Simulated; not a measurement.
# EuBe2: the cost of one run

Method: DFT PBE, scalar-relativistic, plane waves, PAW.

1 further run of the same task is left out (it didn't finish).

## Step 1: Starting point

The structure is cubic, space group Fm-3m (No. 225). Conventional cell: a = 5.263 Å, b = 5.263 Å, c = 5.263 Å, α = 90.00°, β = 90.00°, γ = 90.00°. Eu (site symmetry m-3m) has 8 Be at 2.28 Å as nearest neighbours. Be (site symmetry -43m) has 4 Eu at 2.28 Å as nearest neighbours.

Structure file:

```xyz
3
Lattice="0.0000 2.6314 2.6314 2.6314 0.0000 2.6314 2.6314 2.6314 0.0000" Properties=species:S:1:pos:R:3 pbc="T T T"
Eu    0.0000    0.0000    0.0000
Be    1.3157    1.3157    1.3157
Be    3.9471    3.9471    3.9471
```

The cell is invented: species swapped into a database cell of TiH2 (Fm-3m, No. 225), with Eu on the Ti sites and Be on the H sites. Lengths come from tabulated atomic sizes and are only a guess.

## Step 2: The guess as it stands, on a coarse mesh

input.yaml reads:

```yaml
crystal:
  lattice:
    - [0.0, 2.63141931, 2.63141931]
    - [2.63141931, 0.0, 2.63141931]
    - [2.63141931, 2.63141931, 0.0]
  atoms:
    - { symbol: Eu, position: [0.0, 0.0, 0.0], spin: 7.0 }
    - { symbol: Be, position: [0.25, 0.25, 0.25] }
    - { symbol: Be, position: [0.75, 0.75, 0.75] }
basis:
  ecutwfc: 420
kpoints:
  mp_grid: { grid: [6, 6, 6] }
hamiltonian:
  xc: pbe
scf:
  occupations: { method: gaussian, width: 0.1 }
  lower_state_search: "off"
output:
  forces: true
  stress: true
  eigenvalues: true
  populations: true
magnetization:
  spin_polarized: true
```

Run with:

```
> dft run input.yaml --threads 1 --pin off --max-ram 2560MiB --backend cpu --events-out ev --progress --plain --runs-dir out
```

**Question.** How long does this run take on 1 thread of Arm Neoverse V2, shared host, and how much memory does it need?

About 2.9 s, with a peak of 0.29 GiB.
